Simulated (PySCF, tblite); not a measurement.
# C₅H₁₀N₂SeSi: geometry, infrared bands and NMR shifts

Wanted: the infrared bands and NMR shifts of C₅H₁₀N₂SeSi (`C=CC[Si@@](N)(C#N)C[SeH]`), by calculation.

Programs: tblite 0.8.0 and PySCF 2.14.0, with density-fitted response routines of our own. Each step states its level of theory. These are calculated values for one molecule in the gas phase, unless marked as measured. Atoms count from 0, in the outputs and in this text.

## Step 1: Starting geometry

19 atoms, charge 0, multiplicity 1; geometry from: force field or distance geometry start.

Bonds of the start (Å): C0–C1 1.34, C1–C2 1.48, C2–Si3 1.82, Si3–N4 1.80, Si3–C5 1.84, C5–N6 1.15, Si3–C7 1.88, C7–Se8 1.93, C0–H9 1.10, C0–H10 1.11, C1–H11 1.10, C2–H12 1.09, C2–H13 1.13, N4–H14 1.04, N4–H15 1.06, C7–H16 1.13, C7–H17 1.10, Se8–H18 1.54.

## Step 2: Optimising the geometry with GFN2-xTB

Job settings and geometry (Å):

```
{"job": {"kind": "relax", "xc": "GFN2-xTB", "basis": "xTB"}, "charge": 0, "multiplicity": 1}
C     -2.832500     1.323400     0.408000
C     -2.239600     0.233900    -0.095100
C     -0.917300     0.321400    -0.754500
Si     0.443800    -0.630200    -0.011200
N      0.706800    -0.333900     1.740300
C      0.304400    -2.440300    -0.326200
N      0.227200    -3.569500    -0.524800
C      2.026000    -0.054600    -0.851300
Se     3.210600     0.686700     0.472700
H     -2.370700     2.313600     0.321900
H     -3.824100     1.223400     0.906300
H     -2.730400    -0.742300     0.020100
H     -1.008500     0.085400    -1.818600
H     -0.623900     1.411800    -0.709300
H     -0.181000    -0.322300     2.277700
H      1.362400    -1.046200     2.169600
H      1.755200     0.756600    -1.585800
H      2.465000    -0.860200    -1.459100
H      4.216900     1.652700    -0.188100
```

The run is started by

```bash
$ OMP_NUM_THREADS=1 python probes_run.py task.json out
```

This one command runs all jobs of the session in turn.

Log:

```text
step      E/eV     max force
  0    -719.27204    2.892
  1    -719.56262    2.741
  2    -719.45425    5.973
  3    -719.67158    0.621
  4    -719.69461    0.547
  5    -719.73088    1.008
  6    -719.77721    0.588
  7    -719.80481    0.514
  8    -719.83102    0.334
  9    -719.84242    0.286
 10    -719.85273    0.293
 11    -719.85910    0.285
 12    -719.86467    0.225
 13    -719.86873    0.177
 14    -719.87255    0.175
 15    -719.87694    0.178
 16    -719.88103    0.143
 17    -719.88404    0.116
 18    -719.88635    0.134
 19    -719.88841    0.125
 20    -719.89105    0.154
 21    -719.89475    0.153
 22    -719.89919    0.167
 23    -719.90345    0.153
 24    -719.90676    0.139
 25    -719.90961    0.152
 26    -719.91267    0.171
 27    -719.91607    0.170
 28    -719.92033    0.205
 29    -719.92572    0.236
 30    -719.93184    0.204
 31    -719.93772    0.144
 32    -719.94224    0.138
 33    -719.94525    0.115
 34    -719.94731    0.137
 35    -719.94899    0.093
 36    -719.95048    0.161
 37    -719.95168    0.093
 38    -719.95307    0.081
 39    -719.95411    0.087
 40    -719.95470    0.062
 41    -719.95531    0.062
 42    -719.95592    0.085
 43    -719.95661    0.085
 44    -719.95738    0.066
 45    -719.95830    0.071
 46    -719.95933    0.075
 47    -719.96046    0.088
 48    -719.96165    0.080
 49    -719.96279    0.074
 50    -719.96361    0.059
 51    -719.96409    0.042
 52    -719.96443    0.046
 53    -719.96483    0.048
 54    -719.96528    0.052
 55    -719.96571    0.063
 56    -719.96611    0.045
 57    -719.96656    0.044
 58    -719.96685    0.044
 59    -719.96733    0.048
 60    -719.96768    0.043
 61    -719.96800    0.046
 62    -719.96831    0.055
 63    -719.96871    0.051
 64    -719.96914    0.050
 65    -719.96951    0.041
 66    -719.96977    0.043
 67    -719.97000    0.045
 68    -719.97026    0.050
 69    -719.97052    0.048
 70    -719.97072    0.032
 71    -719.97089    0.036
 72    -719.97108    0.037
 73    -719.97138    0.053
 74    -719.97175    0.056
 75    -719.97207    0.042
 76    -719.97230    0.037
 77    -719.97251    0.037
 78    -719.97283    0.048
 79    -719.97330    0.055
 80    -719.97380    0.050
 81    -719.97415    0.060
 82    -719.97460    0.057
 83    -719.97515    0.053
 84    -719.97571    0.046
 85    -719.97604    0.038
 86    -719.97623    0.037
 87    -719.97639    0.039
 88    -719.97663    0.046
 89    -719.97718    0.038
 90    -719.97759    0.042
 91    -719.97806    0.045
 92    -719.97849    0.048
 93    -719.97893    0.039
 94    -719.97932    0.039
 95    -719.97966    0.052
 96    -719.97992    0.035
 97    -719.98014    0.032
 98    -719.98034    0.030
 99    -719.98052    0.029
100    -719.98067    0.026
101    -719.98078    0.027
102    -719.98086    0.025
103    -719.98097    0.021
104    -719.98110    0.029
105    -719.98124    0.031
106    -719.98137    0.028
107    -719.98148    0.058
108    -719.98163    0.045
109    -719.98182    0.035
110    -719.98203    0.029
111    -719.98214    0.023
112    -719.98221    0.019
113    -719.98230    0.025
114    -719.98239    0.025
115    -719.98246    0.014
116    -719.98250    0.016
117    -719.98254    0.015
118    -719.98259    0.022
119    -719.98268    0.030
120    -719.98279    0.028
121    -719.98290    0.021
122    -719.98298    0.024
123    -719.98306    0.023
124    -719.98314    0.023
125    -719.98327    0.032
126    -719.98347    0.042
127    -719.98373    0.042
128    -719.98400    0.045
129    -719.98422    0.035
130    -719.98436    0.024
131    -719.98446    0.026
132    -719.98456    0.032
133    -719.98470    0.044
134    -719.98489    0.043
135    -719.98514    0.037
136    -719.98527    0.028
137    -719.98538    0.023
138    -719.98547    0.023
139    -719.98556    0.021
140    -719.98566    0.022
141    -719.98580    0.027
142    -719.98594    0.035
143    -719.98612    0.045
144    -719.98635    0.044
145    -719.98667    0.038
146    -719.98702    0.042
147    -719.98747    0.045
148    -719.98790    0.048
149    -719.98815    0.068
150    -719.98836    0.050
151    -719.98850    0.032
152    -719.98866    0.029
153    -719.98873    0.031
154    -719.98882    0.030
155    -719.98889    0.029
156    -719.98900    0.019
157    -719.98914    0.027
158    -719.98928    0.030
159    -719.98942    0.027
160    -719.98959    0.033
161    -719.98978    0.039
162    -719.98995    0.053
163    -719.99020    0.038
164    -719.99045    0.038
165    -719.99065    0.027
166    -719.99082    0.027
167    -719.99099    0.026
168    -719.99108    0.026
169    -719.99119    0.026
170    -719.99130    0.031
171    -719.99153    0.032
172    -719.99167    0.025
173    -719.99182    0.023
174    -719.99195    0.025
175    -719.99201    0.022
176    -719.99213    0.027
177    -719.99220    0.024
178    -719.99227    0.025
179    -719.99233    0.023
180    -719.99239    0.018
181    -719.99246    0.027
182    -719.99253    0.027
183    -719.99261    0.018
184    -719.99268    0.017
185    -719.99274    0.018
186    -719.99282    0.024
187    -719.99290    0.024
188    -719.99297    0.029
189    -719.99303    0.020
190    -719.99310    0.017
191    -719.99314    0.019
192    -719.99322    0.018
193    -719.99330    0.024
194    -719.99338    0.018
195    -719.99344    0.016
196    -719.99349    0.026
197    -719.99355    0.024
198    -719.99361    0.025
199    -719.99367    0.017
200    -719.99373    0.017
201    -719.99378    0.015
202    -719.99381    0.020
203    -719.99384    0.012
204    -719.99386    0.010
205    -719.99389    0.012
206    -719.99394    0.020
207    -719.99400    0.022
208    -719.99408    0.027
209    -719.99420    0.031
210    -719.99434    0.028
211    -719.99451    0.136
212    -719.99477    0.052
213    -719.99517    0.052
214    -719.99537    0.087
215    -719.99574    0.074
216    -719.99608    0.047
217    -719.99644    0.025
218    -719.99694    0.066
219    -719.99723    0.062
220    -719.99766    0.058
221    -719.99792    0.067
222    -719.99820    0.081
223    -719.99849    0.033
224    -719.99871    0.041
225    -719.99887    0.034
226    -719.99902    0.022
227    -719.99913    0.026
228    -719.99921    0.019
229    -719.99928    0.023
230    -719.99938    0.021
231    -719.99944    0.030
232    -719.99947    0.017
233    -719.99954    0.022
234    -719.99961    0.026
235    -719.99969    0.018
236    -719.99976    0.016
237    -719.99982    0.018
238    -719.99987    0.020
239    -719.99992    0.019
240    -719.99998    0.025
241    -720.00004    0.023
242    -720.00011    0.017
243    -720.00019    0.027
244    -720.00029    0.023
245    -720.00035    0.021
246    -720.00040    0.016
247    -720.00045    0.016
248    -720.00049    0.016
249    -720.00053    0.014
250    -720.00056    0.014
251    -720.00058    0.010
```

Relaxation path: (not every step is listed) (the energy doesn't fall at every step)

| step | energy from step 0 (eV) | largest force (eV/Å) |
| --- | --- | --- |
| 0 | 0.0000 | 2.8915 |
| 1 | -0.2906 | 2.7412 |
| 2 | -0.1822 | 5.9733 |
| 3 | -0.3995 | 0.6207 |
| 4 | -0.4226 | 0.5474 |
| 5 | -0.4588 | 1.0084 |
| 6 | -0.5052 | 0.5876 |
| 7 | -0.5328 | 0.5138 |
| 8 | -0.5590 | 0.3342 |
| 31 | -0.6657 | 0.1439 |
| 54 | -0.6932 | 0.0520 |
| 77 | -0.7005 | 0.0367 |
| 100 | -0.7086 | 0.0265 |
| 123 | -0.7110 | 0.0227 |
| 146 | -0.7150 | 0.0418 |
| 169 | -0.7192 | 0.0258 |
| 192 | -0.7212 | 0.0183 |
| 215 | -0.7237 | 0.0744 |
| 238 | -0.7278 | 0.0204 |
| 246 | -0.7284 | 0.0157 |
| 247 | -0.7284 | 0.0164 |
| 248 | -0.7285 | 0.0164 |
| 249 | -0.7285 | 0.0145 |
| 250 | -0.7285 | 0.0142 |
| 251 | -0.7285 | 0.0102 |

Close pairs (by a distance rule), those that changed most:

| bond | before (Å) | after (Å) | change (Å) |
| --- | --- | --- | --- |
| Se8–H18 | 1.544 | 1.452 | -0.091 |
| C2–Si3 | 1.820 | 1.905 | +0.085 |
| Si3–N4 | 1.796 | 1.714 | -0.082 |
| N4–H15 | 1.059 | 1.006 | -0.053 |
| C7–Se8 | 1.925 | 1.967 | +0.042 |
| Si3–C5 | 1.843 | 1.884 | +0.041 |
| C7–H16 | 1.127 | 1.088 | -0.039 |
| C2–H13 | 1.130 | 1.092 | -0.038 |

The end geometry stands in the next job.

## Step 3: Harmonic vibrations with GFN2-xTB

Job settings and geometry (Å):

```
{"job": {"kind": "ir", "xc": "GFN2-xTB", "basis": "xTB"}, "charge": 0, "multiplicity": 1}
C     -2.755033     1.074262     0.706181
C     -2.165138     0.314746    -0.199169
C     -0.818195     0.578901    -0.772751
Si     0.472004    -0.591486    -0.001694
N      0.416746    -0.392652     1.699644
C      0.092650    -2.340493    -0.588800
N     -0.159943    -3.408779    -0.916473
C      2.254335    -0.265687    -0.596002
Se     2.640065     1.661868    -0.518163
H     -2.293984     1.978116     1.070468
H     -3.725073     0.836202     1.107942
H     -2.645556    -0.590442    -0.548195
H     -0.843318     0.441497    -1.854376
H     -0.516459     1.608902    -0.573164
H     -0.467896    -0.263873     2.162621
H      1.097051    -0.807856     2.314231
H      2.404197    -0.592503    -1.623166
H      2.973771    -0.771438     0.043868
H      4.029972     1.539964    -0.920464
```

Log:

```text
mode    cm-1     km/mol
  1      24.2      4.79
  2      31.6      0.80
  3      61.7      2.24
  4      65.6      3.46
  5      90.1      5.55
  6     106.8      4.84
  7     143.5      0.54
  8     163.0      4.75
  9     181.7     11.18
 10     202.0      5.53
 11     221.8     13.27
 12     261.0      4.83
 13     329.2     15.58
 14     347.9     19.76
 15     397.1    136.82
 16     411.0     16.92
 17     541.6     22.97
 18     576.3      3.11
 19     616.0     35.90
 20     670.9     70.68
 21     699.3     12.33
 22     750.7     34.49
 23     760.2     11.19
 24     788.9     51.09
 25     831.5    172.91
 26     886.6     13.95
 27     933.3    140.11
 28     956.2     18.43
 29    1022.3     10.32
 30    1026.8     21.03
 31    1053.4     27.14
 32    1124.4      9.30
 33    1180.8     36.83
 34    1213.0     30.96
 35    1298.7     11.24
 36    1410.2      8.73
 37    1415.4     16.92
 38    1451.5      1.74
 39    1489.4     70.20
 40    1710.6     32.48
 41    2005.6    473.27
 42    2350.7     28.13
 43    2970.9     36.93
 44    2979.6     21.79
 45    2985.0     19.07
 46    2991.1     21.08
 47    3052.6     40.16
 48    3097.0     22.45
 49    3125.5     57.01
 50    3473.1     13.51
 51    3513.1      1.33
```

The strongest bands and the atoms that carry them (share of the mass-weighted mode):

| cm⁻¹ | km/mol | atoms |
| --- | --- | --- |
| 397 | 136.8 | H14 42 %, H15 33 %, N4 14 % |
| 671 | 70.7 | H18 52 %, Si3 19 %, C7 15 % |
| 789 | 51.1 | H13 25 %, H12 25 %, C2 25 % |
| 832 | 172.9 | Si3 27 %, C7 16 %, H15 12 %, H14 10 % |
| 933 | 140.1 | N4 41 %, Si3 38 % |
| 1489 | 70.2 | H14 45 %, H15 44 %, N4 11 % |
| 2006 | 473.3 | H18 99 % |
| 3126 | 57.0 | H10 67 %, H9 22 % |

## Step 4: Nuclear shieldings: PBE0/pcSseg-1

Same as in step 3 but for these lines:

```diff
@@ -1,2 +1,2 @@
-{"job": {"kind": "ir", "xc": "GFN2-xTB", "basis": "xTB"}, "charge": 0, "multiplicity": 1}
+{"job": {"kind": "nmr", "xc": "PBE0", "basis": "pcSseg-1"}, "charge": 0, "multiplicity": 1}
 C     -2.755033     1.074262     0.706181
```

Level: GIAO PBE0/pcSseg-1 NMR shielding, non-relativistic, gas phase.

Log:

```text
coarse grid: 74608 points
cycle   1  E = -2995.9462967332  dE = -1.028e-01  |g| = 8.828e-01  |ddm| = 4.144e+00
cycle   2  E = -2995.8430698555  dE =  1.032e-01  |g| = 9.940e-01  |ddm| = 1.135e+00
cycle   3  E = -2996.0037099994  dE = -1.606e-01  |g| = 4.346e-01  |ddm| = 8.636e-01
cycle   4  E = -2996.0414348839  dE = -3.772e-02  |g| = 1.120e-01  |ddm| = 2.725e-01
cycle   5  E = -2996.0440052033  dE = -2.570e-03  |g| = 2.597e-02  |ddm| = 9.554e-02
cycle   6  E = -2996.0441421314  dE = -1.369e-04  |g| = 5.472e-03  |ddm| = 2.467e-02
cycle   7  E = -2996.0441489700  dE = -6.839e-06  |g| = 1.434e-03  |ddm| = 6.387e-03
final grid: 156744 points
cycle   8  E = -2996.0441550895  dE =  2.669e-07  |g| = 1.824e-03  |ddm| = 3.476e-03
cycle   9  E = -2996.0441540744  dE =  1.015e-06  |g| = 2.713e-03  |ddm| = 3.825e-03
cycle  10  E = -2996.0441559103  dE = -1.836e-06  |g| = 4.121e-04  |ddm| = 2.331e-03
cycle  11  E = -2996.0441559498  dE = -3.949e-08  |g| = 1.003e-04  |ddm| = 3.199e-04
cycle  12  E = -2996.0441559518  dE = -2.054e-09  |g| = 2.042e-05  |ddm| = 6.620e-05
cycle  13  E = -2996.0441559519  dE = -9.004e-11  |g| = 3.230e-06  |ddm| = 1.415e-05
converged SCF energy = -2996.0441559519

GIAO shielding tensors (ppm)
atom      isotropic    diamagn.    paramagn.     s11        s22        s33       span
  0 C       64.978     253.958    -188.981    -47.552     85.109    157.377    204.929
  1 C       46.527     258.023    -211.496    -73.657     48.615    164.623    238.280
  2 C      160.738     254.784     -94.046    147.727    159.338    175.149     27.422
  3 Si     386.530     879.797    -493.267    341.268    394.968    423.354     82.086
  4 N      246.982     319.205     -72.223    230.581    246.050    264.315     33.735
  5 C       60.018     264.573    -204.555    -55.661    -54.934    290.649    346.309
  6 N      -85.924     338.764    -424.688   -280.840   -265.103    288.171    569.012
  7 C      177.994     254.459     -76.466    164.004    182.231    187.746     23.742
  8 Se    1903.201    2997.980   -1094.779   1589.619   1707.693   2412.290    822.672
  9 H       26.268      31.644      -5.376     22.409     25.381     31.016      8.606
 10 H       26.357      28.380      -2.022     23.122     25.322     30.628      7.507
 11 H       25.409      31.462      -6.053     22.993     24.641     28.595      5.602
 12 H       29.819      31.550      -1.732     25.522     29.012     34.921      9.399
 13 H       29.605      32.996      -3.392     24.556     30.959     33.299      8.744
 14 H       30.403      32.666      -2.262     21.796     27.994     41.420     19.624
 15 H       30.870      30.531       0.339     23.672     26.691     42.247     18.574
 16 H       29.752      30.880      -1.128     22.334     28.796     38.125     15.791
 17 H       29.644      30.396      -0.752     22.948     28.764     37.221     14.273
 18 H       29.594      29.402       0.192     19.371     25.643     43.770     24.399
```

Wall time 55 s (1 thread of Arm Neoverse V2, shared host); peak memory 1 GiB.

Shifts follow as δ = σ(reference) − σ, with reference shieldings (ppm) from runs at the same level and on the same kind of geometry: 1H TMS 31.72, 13C TMS 186.9, 29Si TMS 349.2, 15N NH3 267.7, 77Se Me2Se 1758. The references are single molecules in the gas phase, so shifts against H2O, NH3, PH3, H3PO4 or CFCl3 are not on the usual liquid scales and can be off by tens of ppm. Atoms listed in one row are averaged.

| atoms | environment | σ (ppm) | δ (ppm) |
| --- | --- | --- | --- |
| C1 | alkene CH | 46.5 | 140.4 |
| C5 | nitrile carbon | 60.0 | 126.9 |
| C0 | terminal =CH2 carbon | 65.0 | 121.9 |
| C2 | allylic sp3 CH2 bonded to Si | 160.7 | 26.2 |
| C7 | sp3 CH2 bonded to Se and Si | 178.0 | 8.9 |
| H11 | hydrogen on an alkene CH | 25.41 | 6.31 |
| H9 | hydrogen on a terminal =CH2 carbon | 26.27 | 5.45 |
| H10 | hydrogen on a terminal =CH2 carbon | 26.36 | 5.36 |
| H18 | hydrogen on a selenium bonded to C | 29.59 | 2.12 |
| H13 | hydrogen on an allylic sp3 CH2 bonded to Si | 29.60 | 2.11 |
| H17 | hydrogen on an sp3 CH2 bonded to Se and Si | 29.64 | 2.07 |
| H16 | hydrogen on an sp3 CH2 bonded to Se and Si | 29.75 | 1.97 |
| H12 | hydrogen on an allylic sp3 CH2 bonded to Si | 29.82 | 1.90 |
| H14, H15 | hydrogen on a nitrogen bonded to Si | 30.64 | 1.08 |
| Si3 | silicon bonded to 3 C, N | 386.5 | -37.4 |
| N6 | nitrile nitrogen | -85.9 | 353.7 |
| N4 | nitrogen bonded to Si, 2 H | 247.0 | 20.7 |
| Se8 | selenium bonded to C, H | 1903 | -145 |

The run also stored atomic charges by several schemes (e):

| atoms | Mulliken | IAO | Hirshfeld | ESP fit |
| --- | --- | --- | --- | --- |
| C0 | -0.16 | -0.34 | -0.11 | -0.58 |
| C1 | -0.27 | -0.13 | -0.03 | 0.03 |
| C2 | -0.49 | -0.55 | -0.15 | -0.50 |
| Si3 | 1.18 | 1.17 | 0.45 | 0.82 |
| N4 | -0.61 | -0.83 | -0.30 | -0.92 |
| C5 | -0.22 | -0.18 | -0.04 | 0.12 |
| N6 | -0.21 | -0.21 | -0.21 | -0.39 |
| C7 | -0.61 | -0.66 | -0.18 | -0.91 |
| Se8 | -0.18 | 0.01 | -0.01 | -0.20 |

Mayer bond orders: C0–C1 1.96, C1–C2 1.04, C2–Si3 0.91, Si3–N4 1.13, Si3–C5 0.75, C5–N6 2.92, Si3–C7 0.85, C7–Se8 1.04.

## Step 5: Outcome

| quantity | value |
| --- | --- |
| strongest single infrared mode (GFN2-xTB) | 2006 cm⁻¹, 473 km/mol |
| zero-point energy (GFN2-xTB) | 85.8 kcal/mol |
| 13C shifts against TMS (PBE0/pcSseg-1) | 140.4, 126.9, 121.9, 26.2, 8.9 ppm |
| 1H shifts against TMS (PBE0/pcSseg-1, means over atoms taken as alike) | 6.31, 5.45, 5.36, 2.12, 2.11, 2.07, 1.97, 1.90, 1.08 ppm |
| 29Si shifts against TMS (PBE0/pcSseg-1) | -37.4 ppm |
| 15N shifts against NH3 (PBE0/pcSseg-1) | 353.7, 20.7 ppm |
| 77Se shifts against Me2Se (PBE0/pcSseg-1) | -145 ppm |

What this shows: Over 251 steps the energy fell by 0.729 eV; of the close pairs, Se8–H18 changed most, 1.544 to 1.452 Å. All 51 modes are real, so the xTB geometry is a minimum. The strongest single mode, at 2006 cm⁻¹, moves mainly H18. Unscaled tight-binding wavenumbers are off by several per cent, some by more. Its intensities can rank the bands wrongly. The most deshielded carbon is C1 (alkene CH), at 140.4 ppm: an sp2 carbon of a C=C bond. H11 (hydrogen on an alkene CH) lies farthest downfield among hydrogen, at 6.31 ppm; attached to an sp2 carbon and in the plane of the double bond. At PBE0/pcSseg-1: The widest tensor belongs to Se8: span 823 ppm, with a paramagnetic part of -1095 ppm. Spin-orbit coupling is left out, which matters for shieldings and couplings at and beside the heavy atoms.
